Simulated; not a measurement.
# Hg3Se2S: relaxing cell and atoms, part 2 of 3

Aim: for Hg3Se2S, 3 runs in a chain (relaxing cell and atoms).

DFT r2SCAN+rVV10, scalar-relativistic, plane waves, PAW. Earlier steps stand in the parts before.

## (3) Relaxing cell and atoms: 1 GPa

It takes the final geometry of step 2.

input.yaml

```yaml
crystal:
  lattice:
    - [4.2826307671, 0.0, 0.0]
    - [-2.1413153835, 3.7088670393, 0.0]
    - [0.0, 0.0, 10.513605483]
  atoms:
    - { symbol: Hg, position: [0.0, 0.0, 0.0094519223] }
    - { symbol: Hg, position: [0.3333333333, 0.6666666667, 0.3240218288] }
    - { symbol: Hg, position: [0.6666666667, 0.3333333333, 0.6674227587] }
    - { symbol: S, position: [0.0, 0.0, 0.2520270894] }
    - { symbol: Se, position: [0.3333333333, 0.6666666667, 0.5776593146] }
    - { symbol: Se, position: [0.6666666667, 0.3333333333, 0.9194170862] }
scf:
  occupations: { method: gaussian, width: 0.03 }
output:
  forces: true
  stress: true
  eigenvalues: true
  write_density: true
  write_potential: true
  elf: true
  volumetric_format: npy
kpoints:
  mp_grid: { grid: [9, 9, 4] }
hamiltonian:
  xc: r2scan
  dispersion: rvv10
relax:
  f_tol: 0.005
  max_steps: 60
  cell: { stress_tol: 0.03, p_target: 1.0 }
```

Run with:

```console
$ dft run input.yaml --threads 8 --pin off --max-ram 16384MiB --backend cpu --events-out ev --progress --plain --runs-dir out
```

Standard output:

```text
Warning: RAYON_NUM_THREADS=8 ignored (pool sized by the plan → 8); use --threads N
Engine: dft, x86_64-unknown-linux-gnu
Pseudopotentials: kind: paw
Pseudopotential: Hg, paw, valence charge 20, recommended cutoff 500 eV (meta_gga), Hg.paw
Pseudopotential: S, paw, valence charge 6, recommended cutoff 500 eV (meta_gga), S.paw
Pseudopotential: Se, paw, valence charge 16, recommended cutoff 500 eV (meta_gga), Se.paw
Functional definition: r2SCAN+rVV10
  parameter k0 = 0.174
  parameter k1 = 0.065
  parameter a1 = 4.9479
  exchange = r2scan_x(k0 = k0, k1 = k1, a1 = a1)
  correlation = r2scan_c + rvv10(11.95, 0.0093)
Crystal: 6 atoms, lattice volume = 166.995 Å³
Basis set: ecut = 500 eV, 4233 PW (Γ), exchange–correlation on 144×144×360 points (64 copies of the dense FFT grid, shifted against one another)
Bands: 59, of which v1, the nominal top of the filled ones, is band 49 counted from 1 (48 counted from 0)
Symmetry: 6 space group operations
Space group: P3m1 (ITA 156), of the structure as read, at distance tolerance 5.5e-5 Å
k-points: 43 of 324 (time reversal used)
Non-local potential: Hg, projectors of the file, l = 0: 3, l = 1: 2, l = 2: 2, l = 3: 1
Non-local potential: S, projectors of the file, l = 0: 2, l = 1: 2, l = 2: 2
Non-local potential: Se, projectors of the file, l = 0: 2, l = 1: 2, l = 2: 3, l = 3: 1
PAW form: soft (Blöchl's): semilocal exchange-correlation on the pseudo side does not see the compensation charge
rVV10 density: all electrons in the spheres
PAW frozen core: Hg, regenerated for the run's functional (the file was generated under x = pbe(κ = 0.804, μ = 0.2195149727645171), c = pbe(β = 0.06672455060314922))
PAW frozen core: S, regenerated for the run's functional (the file was generated under x = pbe(κ = 0.804, μ = 0.2195149727645171), c = pbe(β = 0.06672455060314922))
PAW frozen core: Se, regenerated for the run's functional (the file was generated under x = pbe(κ = 0.804, μ = 0.2195149727645171), c = pbe(β = 0.06672455060314922))
PAW one-centre angular grid: Hg, 590 points (default); XC on 160 Gauss nodes
PAW one-centre angular grid: S, 302 points (default); XC on 160 Gauss nodes
PAW one-centre angular grid: Se, 590 points (default); XC on 160 Gauss nodes
Initial density: superposition of atomic densities (neutral atoms: chi_scale 0, normalization atom), corrected by the library's trained network
Initial wavefunctions: pseudopotential atomic-orbital guess
Functional: x = r2scan, c = r2scan + rvv10(b = 11.95, C = 0.0093); τ floored in thin density (d = 2e-4 eV/Å³)
SCF iter   1: F=—  HF=-53334.033089 eV  |F-HF|=—  |Δ(HF+E_count)|=         —  Δρ=6.62e-3  dr2=5.39e-2  dr2_τ=6.97e-2  ethr=1.77e-3  ⟨swp⟩=6.2  Hψ=9059  notcnv=0  defer=8
preconditioner: auto → Resta (q_TF=auto, 2.496 Å⁻¹)  ε∞=4.5  [insulator: Δε(μ)=0.431 eV  Ē_g=11.294 eV  σ=0.030 eV  W_gap=0.50  n_scr=50 (ndim 8)  ℏωp=21.1 eV  f_vac=0.181  D(μ)=0.24/eV (n_scr^D=0)  ε∞_Penn≈4.5]
SCF iter   2: F=—  HF=-53334.057102 eV  |F-HF|=—  |Δ(HF+E_count)|=   2.40e-2  Δρ=3.20e-3  dr2=6.87e-3  dr2_τ=2.33e-3  ethr=5.50e-5  ⟨swp⟩=2.4  Hψ=4125  notcnv=0  defer=204
SCF iter   3: F=—  HF=-53334.059308 eV  |F-HF|=—  |Δ(HF+E_count)|=   2.21e-3  Δρ=1.13e-3  dr2=1.12e-3  dr2_τ=1.01e-4  ethr=7.01e-6  ⟨swp⟩=2.1  Hψ=3416  notcnv=0  defer=204
SCF iter   4: F=—  HF=-53334.059767 eV  |F-HF|=—  |Δ(HF+E_count)|=   4.59e-4  Δρ=2.33e-4  dr2=1.26e-4  dr2_τ=1.95e-5  ethr=1.14e-6  ⟨swp⟩=2.0  Hψ=3925  notcnv=0  defer=204
SCF iter   5: F=—  HF=-53334.059743 eV  |F-HF|=—  |Δ(HF+E_count)|=   2.45e-5  Δρ=1.00e-4  dr2=2.68e-5  dr2_τ=6.53e-7  ethr=1.29e-7  ⟨swp⟩=2.0  Hψ=3925  notcnv=0  defer=204
SCF iter   6: F=—  HF=-53334.059708 eV  |F-HF|=—  |Δ(HF+E_count)|=   3.45e-5  Δρ=2.72e-5  dr2=2.23e-6  dr2_τ=8.02e-8  ethr=2.74e-8  ⟨swp⟩=2.2  Hψ=3230  notcnv=0  defer=204
SCF iter   7: F=—  HF=-53334.059709 eV  |F-HF|=—  |Δ(HF+E_count)|=   4.81e-7  Δρ=6.80e-6  dr2=1.20e-7  dr2_τ=9.48e-9  ethr=2.28e-9  ⟨swp⟩=2.2  Hψ=3591  notcnv=0  defer=204
SCF iter   8: F=-53334.059709 eV  HF=-53334.059709 eV  |F-HF|=4.46e-9  |Δ(HF+E_count)|=   1.13e-8  Δρ=2.49e-6  dr2=1.28e-8  dr2_τ=1.61e-9  ethr=1.02e-10  ⟨swp⟩=13.0  Hψ=16660  notcnv=0
SCF 1 converged in 8 iterations: F = -53334.059709 eV  dr2 = 1.28e-8
relax step   1: F+E_penalty+E_count = -53334.05970866 eV  Δ(F+E_penalty+E_count) = +0.000e0 eV  max|allowed force component| = 2.679e-3 eV/Å  Δτ_max = 0.0000 Å  P = +0.003 GPa  Ω = 166.995 Å³  (8 SCF iters, dr2 threshold 1.00e-7 eV, accepted)
Crystal: 6 atoms, lattice volume = 162.648 Å³
Basis set: ecut = 500 eV, 4123 PW (Γ), exchange–correlation on 144×144×360 points (64 copies of the dense FFT grid, shifted against one another)
rVV10 density: all electrons in the spheres
Initial density: handed on by an earlier stage of this run
Initial wavefunctions: those handed on with the density
iter 1 solved again at ethr=3.23e-6 eV; its pass at ethr=3.10e-3 eV (dr2=3.16e-3 eV) is discarded
SCF iter   1: F=—  HF=-53333.954147 eV  |F-HF|=—  |Δ(HF+E_count)|=         —  Δρ=1.32e-3  dr2=3.35e-3  dr2_τ=7.50e-2  ethr=3.23e-6  ⟨swp⟩=2.2  Hψ=10486  notcnv=0
preconditioner: auto → Resta (q_TF=auto, 2.507 Å⁻¹)  ε∞=4.5  [insulator: Δε(μ)=0.401 eV  Ē_g=11.376 eV  σ=0.030 eV  W_gap=0.50  n_scr=50 (ndim 8)  ℏωp=21.4 eV  f_vac=0.165  D(μ)=0.24/eV (n_scr^D=0)  ε∞_Penn≈4.5]
SCF iter   2: F=—  HF=-53334.039641 eV  |F-HF|=—  |Δ(HF+E_count)|=   8.55e-2  Δρ=6.41e-4  dr2=7.32e-4  dr2_τ=6.97e-5  ethr=3.23e-6  ⟨swp⟩=2.7  Hψ=5258  notcnv=0
SCF iter   3: F=—  HF=-53334.039552 eV  |F-HF|=—  |Δ(HF+E_count)|=   8.87e-5  Δρ=4.10e-4  dr2=2.76e-4  dr2_τ=1.05e-5  ethr=7.47e-7  ⟨swp⟩=1.3  Hψ=2663  notcnv=0
SCF iter   4: F=—  HF=-53334.039479 eV  |F-HF|=—  |Δ(HF+E_count)|=   7.37e-5  Δρ=7.76e-5  dr2=1.28e-5  dr2_τ=5.50e-7  ethr=2.82e-7  ⟨swp⟩=2.1  Hψ=3677  notcnv=0
SCF iter   5: F=—  HF=-53334.039478 eV  |F-HF|=—  |Δ(HF+E_count)|=   8.17e-7  Δρ=3.28e-5  dr2=2.21e-6  dr2_τ=1.27e-7  ethr=1.31e-8  ⟨swp⟩=2.0  Hψ=4129  notcnv=0
SCF iter   6: F=-53334.039478 eV  HF=-53334.039478 eV  |F-HF|=3.97e-8  |Δ(HF+E_count)|=   1.76e-7  Δρ=1.89e-5  dr2=4.67e-7  dr2_τ=3.07e-8  ethr=6.12e-10  ⟨swp⟩=10.7  Hψ=20779  notcnv=0
SCF 2 converged in 6 iterations: F = -53334.039478 eV  dr2 = 4.67e-7
relax step   2: F+E_penalty+E_count = -53334.03947802 eV  Δ(F+E_penalty+E_count) = +2.023e-2 eV  max|allowed force component| = 4.482e-2 eV/Å  Δτ_max = 0.0050 Å  P = +1.589 GPa  Ω = 162.648 Å³  energy of the carried Pulay correction = +1.034e-3 eV  (6 SCF iters, dr2 threshold 6.00e-7 eV, accepted)
Crystal: 6 atoms, lattice volume = 164.224 Å³
Basis set: ecut = 500 eV, 4209 PW (Γ), exchange–correlation on 144×144×360 points (64 copies of the dense FFT grid, shifted against one another)
rVV10 density: all electrons in the spheres
iter 1 solved again at ethr=1.22e-6 eV; its pass at ethr=3.10e-3 eV (dr2=1.20e-3 eV) is discarded
SCF iter   1: F=—  HF=-53334.035431 eV  |F-HF|=—  |Δ(HF+E_count)|=         —  Δρ=7.72e-4  dr2=1.33e-3  dr2_τ=2.23e-2  ethr=1.22e-6  ⟨swp⟩=2.0  Hψ=10667  notcnv=0
preconditioner: auto → Resta (q_TF=auto, 2.503 Å⁻¹)  ε∞=4.5  [insulator: Δε(μ)=0.440 eV  Ē_g=11.308 eV  σ=0.030 eV  W_gap=0.50  n_scr=50 (ndim 8)  ℏωp=21.3 eV  f_vac=0.170  D(μ)=0.24/eV (n_scr^D=0)  ε∞_Penn≈4.5]
SCF iter   2: F=—  HF=-53334.052074 eV  |F-HF|=—  |Δ(HF+E_count)|=   1.66e-2  Δρ=3.59e-4  dr2=1.83e-4  dr2_τ=3.06e-5  ethr=1.22e-6  ⟨swp⟩=2.0  Hψ=5076  notcnv=0
SCF iter   3: F=—  HF=-53334.051992 eV  |F-HF|=—  |Δ(HF+E_count)|=   8.16e-5  Δρ=2.25e-4  dr2=6.62e-5  dr2_τ=4.49e-6  ethr=1.87e-7  ⟨swp⟩=2.5  Hψ=4120  notcnv=0
SCF iter   4: F=—  HF=-53334.051999 eV  |F-HF|=—  |Δ(HF+E_count)|=   6.72e-6  Δρ=4.38e-5  dr2=3.83e-6  dr2_τ=2.40e-7  ethr=6.75e-8  ⟨swp⟩=2.7  Hψ=4347  notcnv=0
SCF iter   5: F=-53334.051999 eV  HF=-53334.051999 eV  |F-HF|=8.98e-8  |Δ(HF+E_count)|=   1.84e-7  Δρ=1.44e-5  dr2=5.59e-7  dr2_τ=2.87e-8  ethr=6.12e-10  ⟨swp⟩=11.1  Hψ=20932  notcnv=0
SCF 3 converged in 5 iterations: F = -53334.051999 eV  dr2 = 5.59e-7
relax step   3: F+E_penalty+E_count = -53334.05199871 eV  Δ(F+E_penalty+E_count) = -1.252e-2 eV  max|allowed force component| = 7.791e-3 eV/Å  Δτ_max = 0.0065 Å  P = +0.980 GPa  Ω = 164.224 Å³  energy of the carried Pulay correction = +6.557e-4 eV  (5 SCF iters, dr2 threshold 6.00e-7 eV, accepted)
Crystal: 6 atoms, lattice volume = 164.169 Å³
rVV10 density: all electrons in the spheres
iter 1 solved again at ethr=1.29e-8 eV; its pass at ethr=3.10e-3 eV (dr2=1.27e-5 eV) is discarded
SCF iter   1: F=—  HF=-53334.051631 eV  |F-HF|=—  |Δ(HF+E_count)|=         —  Δρ=8.74e-5  dr2=1.35e-5  dr2_τ=2.04e-4  ethr=1.29e-8  ⟨swp⟩=2.5  Hψ=9973  notcnv=0
preconditioner: auto → Resta (q_TF=auto, 2.503 Å⁻¹)  ε∞=4.5  [insulator: Δε(μ)=0.421 eV  Ē_g=11.315 eV  σ=0.030 eV  W_gap=0.50  n_scr=50 (ndim 8)  ℏωp=21.3 eV  f_vac=0.169  D(μ)=0.24/eV (n_scr^D=0)  ε∞_Penn≈4.5]
SCF iter   2: F=—  HF=-53334.051740 eV  |F-HF|=—  |Δ(HF+E_count)|=   1.09e-4  Δρ=3.90e-5  dr2=2.12e-6  dr2_τ=3.62e-7  ethr=1.29e-8  ⟨swp⟩=2.0  Hψ=4604  notcnv=0
SCF iter   3: F=—  HF=-53334.051678 eV  |F-HF|=—  |Δ(HF+E_count)|=   6.14e-5  Δρ=2.11e-5  dr2=7.48e-7  dr2_τ=4.05e-8  ethr=2.16e-9  ⟨swp⟩=2.0  Hψ=2761  notcnv=0
SCF iter   4: F=—  HF=-53334.051678 eV  |F-HF|=—  |Δ(HF+E_count)|=   1.14e-7  Δρ=4.22e-6  dr2=4.91e-8  dr2_τ=2.19e-9  ethr=7.63e-10  ⟨swp⟩=2.0  Hψ=4129  notcnv=0
SCF iter   5: F=—  HF=-53334.051678 eV  |F-HF|=—  |Δ(HF+E_count)|=   4.06e-9  Δρ=1.32e-6  dr2=6.21e-9  dr2_τ=3.59e-10  ethr=5.01e-11  ⟨swp⟩=2.0  Hψ=4129  notcnv=0
SCF iter   6: F=-53334.051678 eV  HF=-53334.051678 eV  |F-HF|=3.86e-10  |Δ(HF+E_count)|=  7.28e-12  Δρ=5.36e-7  dr2=6.87e-10  dr2_τ=4.00e-11  ethr=3.87e-12  ⟨swp⟩=7.0  Hψ=12767  notcnv=0
SCF 4 converged in 6 iterations: F = -53334.051678 eV  dr2 = 6.87e-10
relax step   4: F+E_penalty+E_count = -53334.05167849 eV  Δ(F+E_penalty+E_count) = +3.202e-4 eV  max|allowed force component| = 1.312e-3 eV/Å  Δτ_max = 0.0011 Å  P = +1.000 GPa  Ω = 164.169 Å³  energy of the carried Pulay correction = +6.689e-4 eV  (6 SCF iters, dr2 threshold 3.79e-9 eV, accepted)
rVV10 density: all electrons in the spheres
Initial wavefunctions: pseudopotential atomic-orbital guess (no wavefunctions were taken with the density)
iter 1 solved again at ethr=1.13e-7 eV; its pass at ethr=3.10e-3 eV (dr2=1.10e-4 eV) is discarded
SCF iter   1: F=—  HF=-53334.050866 eV  |F-HF|=—  |Δ(HF+E_count)|=         —  Δρ=4.72e-5  dr2=2.65e-7  dr2_τ=2.23e-6  ethr=1.13e-7  ⟨swp⟩=3.0  Hψ=15805  notcnv=0
preconditioner: auto → Resta (q_TF=auto, 2.503 Å⁻¹)  ε∞=4.5  [insulator: Δε(μ)=0.421 eV  Ē_g=11.314 eV  σ=0.030 eV  W_gap=0.50  n_scr=50 (ndim 8)  ℏωp=21.3 eV  f_vac=0.169  D(μ)=0.24/eV (n_scr^D=0)  ε∞_Penn≈4.5]
SCF iter   2: F=—  HF=-53334.051027 eV  |F-HF|=—  |Δ(HF+E_count)|=   1.60e-4  Δρ=2.42e-5  dr2=6.91e-8  dr2_τ=4.44e-7  ethr=2.70e-10  ⟨swp⟩=2.0  Hψ=4540  notcnv=0
SCF iter   3: F=—  HF=-53334.051026 eV  |F-HF|=—  |Δ(HF+E_count)|=   7.10e-7  Δρ=1.23e-6  dr2=6.76e-10  dr2_τ=7.62e-10  ethr=7.05e-11  ⟨swp⟩=2.0  Hψ=4212  notcnv=0
SCF iter   4: F=—  HF=-53334.051026 eV  |F-HF|=—  |Δ(HF+E_count)|=  8.88e-10  Δρ=3.12e-7  dr2=5.50e-11  dr2_τ=5.80e-11  ethr=1.00e-12  ⟨swp⟩=2.0  Hψ=4516  notcnv=0
SCF iter   5: F=-53334.051026 eV  HF=-53334.051026 eV  |F-HF|=2.18e-11  |Δ(HF+E_count)|=  1.60e-10  Δρ=7.40e-8  dr2=1.03e-11  dr2_τ=3.21e-12  ethr=1.00e-12  ⟨swp⟩=6.1  Hψ=10783  notcnv=0
SCF 5 converged in 5 iterations: F = -53334.051026 eV  dr2 = 1.03e-11
relax step   5: F+E_penalty+E_count = -53334.05102595 eV  Δ(F+E_penalty+E_count) = +6.525e-4 eV  max|allowed force component| = 1.357e-3 eV/Å  Δτ_max = 0.0000 Å  P = +0.996 GPa  Ω = 164.169 Å³  stress off target by 6.69e-3 GPa  SCF on the basis re-selected at this cell (its energy is not comparable with the rows above)  (5 SCF iters)
basis re-selected at this cell: Δ(F+E_penalty+E_count) = +6.525e-4 eV, ΔP = -0.003 GPa vs the last step (what re-selecting the basis moved, of the pressure what is left beyond the Pulay correction that the steps carried, after the strain that the cell walked since its last selection, with what the two solves' SCF thresholds leave and, on support functions, any second-order correction that the steps lacked; it is no measure of the basis error at this ecutwfc). This SCF's stress stands 6.69e-3 GPa from its target on what of the cell is left free (relax.cell.stress_tol is 3.00e-2 GPa) and its largest allowed force component is 1.36e-3 eV/Å (relax.f_tol is 5.00e-3 eV/Å): within both
SCF converged after 5 iterations
Free energy (F): -53334.051026 eV
Harris-Foulkes:  -53334.051026 eV  (|F-HF|=2.18e-11)
Internal energy: -53334.050918 eV  (E = F + TS)
E sigma→0 (E₀):  -53334.050972 eV
Entropy (-TS):   -0.000108 eV (-0.018 meV/atom)
Fermi energy:    8.299212 eV
--- Per-component energies (eV) ---
  E_band       = -2346.329357
  E_kinetic    = 2151.145174
  E_local      = -15421.175376  (includes V_loc(G=0)·N_el)
  E_nonlocal   = -937.206311
  E_hartree    = 6962.865616
  E_xc         = -897.230961
  E_vxc        = -1169.498058  (∫ρ·V_xc dr)
  E_paw        = -34373.562439  (= ΣΔE_a)
  E_vpaw       = -970.209788  (= ΣTr[D̂ρ^β])
  E_aug_tail   = 0.000613  (compensation charges beyond the density's cutoff)
  E_vtau       = 74.883140  (kinetic-family band-sum trace: ∫τ·v_τ [+ j·A + Jᵃ·Aᵃ] dr)
  E_ewald      = -10814.801143
  E_core_change = -4.086090  (= ΣΔE_core)
  E_smearing   = -0.000108  (= −TS)
  E_closure    = -0.000000  (closes the sum)
  Σ components = -53334.051026   (vs F -53334.051026, Δ=0.00e0)
--- Forces (eV/Å), atoms counted from 1 ---
  atom   1  Hg    -0.00000000    -0.00000000     0.00054805
  atom   2  Hg    -0.00000000    -0.00000000     0.00046659
  atom   3  Hg    -0.00000000    -0.00000000     0.00050305
  atom   4  S      0.00000000     0.00000000    -0.00120389
  atom   5  Se     0.00000000     0.00000000    -0.00135736
  atom   6  Se     0.00000000     0.00000000     0.00104321
  max |Σ_I F_I| component: 3.42e-7 eV/Å
--- Stress (GPa, compression-positive) ---
        0.997975      -0.000000       0.000000
       -0.000000       0.997975       0.000000
        0.000000       0.000000       0.993305
  P = ⅓ Tr σ = 0.9964 GPa (9.964 kbar)
--- Band table (eV; the first three rows and the last of 43) ---
  k-point 0: bands = ["-108.4487", "-108.4014", "-108.3915", "-56.3131", "-56.3101", "-56.3101", "-56.2630", "-56.2630", "-56.2600", "-56.2553", "-56.2479", "-56.2479", "-39.9348", "-39.9296", "-39.9296", "-39.9207", "-39.9207", "-39.8905", "-39.8864", "-39.8864", "-39.8792", "-39.8792", "-5.5929", "-5.2268", "-5.2011", "0.8538", "0.8538", "0.8836", "1.0380", "1.0380", "1.1047", "1.1047", "1.3081", "1.3296", "1.6991", "1.6991", "1.7382", "1.7382", "1.7486", "1.7486", "4.0094", "4.1345", "7.2643", "7.2643", "7.6589", "7.6589", "7.7000", "8.1821", "8.2990", "8.2990", "9.6655", "9.9790", "14.3078", "14.3378", "14.3378", "14.4111", "14.7146", "14.9766", "14.9766"]
  k-point 1: bands = ["-108.4487", "-108.4014", "-108.3915", "-56.3131", "-56.3101", "-56.3101", "-56.2630", "-56.2630", "-56.2600", "-56.2553", "-56.2479", "-56.2479", "-39.9348", "-39.9296", "-39.9296", "-39.9207", "-39.9207", "-39.8905", "-39.8864", "-39.8864", "-39.8792", "-39.8792", "-5.5615", "-5.3421", "-5.1172", "0.8611", "0.8611", "0.8959", "1.0246", "1.0246", "1.0796", "1.1087", "1.1087", "1.6958", "1.6958", "1.6996", "1.7305", "1.7305", "1.7623", "1.7623", "3.1846", "5.0656", "7.0350", "7.2112", "7.2112", "7.7676", "7.7676", "8.2390", "8.2390", "8.7195", "9.6107", "9.9376", "13.8672", "14.1893", "14.4357", "14.4357", "14.9131", "14.9131", "15.1298"]
  k-point 2: bands = ["-108.4487", "-108.4014", "-108.3915", "-56.3131", "-56.3101", "-56.3101", "-56.2630", "-56.2630", "-56.2600", "-56.2553", "-56.2479", "-56.2479", "-39.9348", "-39.9296", "-39.9296", "-39.9207", "-39.9207", "-39.8905", "-39.8864", "-39.8864", "-39.8792", "-39.8792", "-5.4938", "-5.4452", "-5.0818", "0.8694", "0.8694", "0.9299", "0.9727", "1.0111", "1.0111", "1.1118", "1.1118", "1.6930", "1.6930", "1.7272", "1.7272", "1.7711", "1.7711", "2.0569", "2.6505", "6.0013", "6.1598", "7.1709", "7.1709", "7.8958", "7.8958", "8.1466", "8.1466", "9.1518", "9.4481", "9.8933", "13.6432", "13.9909", "14.6136", "14.6136", "14.7611", "14.7611", "15.0992"]
  k-point 42: bands = ["-108.4487", "-108.4014", "-108.3915", "-56.3131", "-56.3105", "-56.3104", "-56.2633", "-56.2633", "-56.2600", "-56.2552", "-56.2483", "-56.2482", "-39.9348", "-39.9298", "-39.9296", "-39.9207", "-39.9207", "-39.8905", "-39.8866", "-39.8864", "-39.8792", "-39.8791", "-5.0015", "-4.9570", "-4.9122", "1.1561", "1.1717", "1.1800", "1.2364", "1.2412", "1.2749", "1.6133", "1.6484", "1.6501", "1.6922", "1.7168", "1.7258", "2.1756", "2.2311", "2.2495", "2.9731", "3.0556", "3.0661", "5.2669", "5.6294", "5.6361", "6.2265", "6.3829", "6.4722", "11.6505", "11.7506", "11.8400", "13.5638", "13.6828", "13.9486", "14.6375", "14.8741", "15.0552", "16.7657"]
--- Relaxed structure (4 steps of the walk, 4 accepted, 1 SCFs on fresh bases) ---
  F+E_penalty+E_count = -53334.05102595 eV   max|allowed force component| = 1.357e-3 eV/Å   (the final SCF, on the basis selected at the relaxed cell)
  cell:  # Å, volume = 164.1691 Å³
    - [4.257771251990918, -2.870010282979363e-11, -4.792916969382577e-33]
    - [-2.128885625970604, 3.6873380677415595, -3.829723295971893e-33]
    - [-1.1766327958212138e-32, -1.7649491937318206e-32, 10.456735651017905]
  atoms:
    - { symbol: Hg, position: [-1.131792893179354e-33, -1.1193307679246983e-33, 0.009692485360514367] }
    - { symbol: Hg, position: [0.3333333333333333, 0.6666666666666664, 0.32383961800354305] }
    - { symbol: Hg, position: [0.6666666666666666, 0.3333333333333333, 0.6675070954908089] }
    - { symbol: S, position: [-9.995327208559083e-34, -2.0540296565957e-33, 0.25223856204416883] }
    - { symbol: Se, position: [0.3333333333333333, 0.6666666666666664, 0.5774134704637334] }
    - { symbol: Se, position: [0.6666666666666666, 0.3333333333333333, 0.9193087686372308] }
```

Wall time 49 s (8 threads of Intel Xeon 6975P-C (Granite Rapids), shared host); peak memory 1.5 GiB.

Relaxation path:

| step | E - E(step 1) (eV/cell) | largest force component (eV/Å) | pressure (GPa) | volume (Å³) |
| --- | --- | --- | --- | --- |
| 1 | 0.0000 | 0.0027 | 0.00 | 167.00 |
| 2 | 0.0202 | 0.0448 | 1.59 | 162.65 |
| 3 | 0.0077 | 0.0078 | 0.98 | 164.22 |
| 4 | 0.0080 | 0.0013 | 1.00 | 164.17 |
| 5 | 0.0087 | 0.0014 | 1.00 | 164.17 |

Step 1 is the start. Step 5 repeats the geometry before it on a plane-wave basis chosen anew for that cell, so its energy need not be comparable with the rows above.

«Before» is this run's own start.

|  | before | after | change |
| --- | --- | --- | --- |
| a (Å) | 4.283 | 4.258 | -0.6 % |
| b (Å) | 4.283 | 4.258 | -0.6 % |
| c (Å) | 10.514 | 10.457 | -0.5 % |
| volume (Å³/atom) | 27.83 | 27.36 | -1.7 % |
| shortest distance (Å) | 2.550 | 2.536 | -0.6 % |
| space group (0.01 Å) | P3m1 | P3m1 | same |

Forces and stress were held to the start's 6 operations: a distortion of lower symmetry was not tested.

(Part 2 of 3 ends here.)
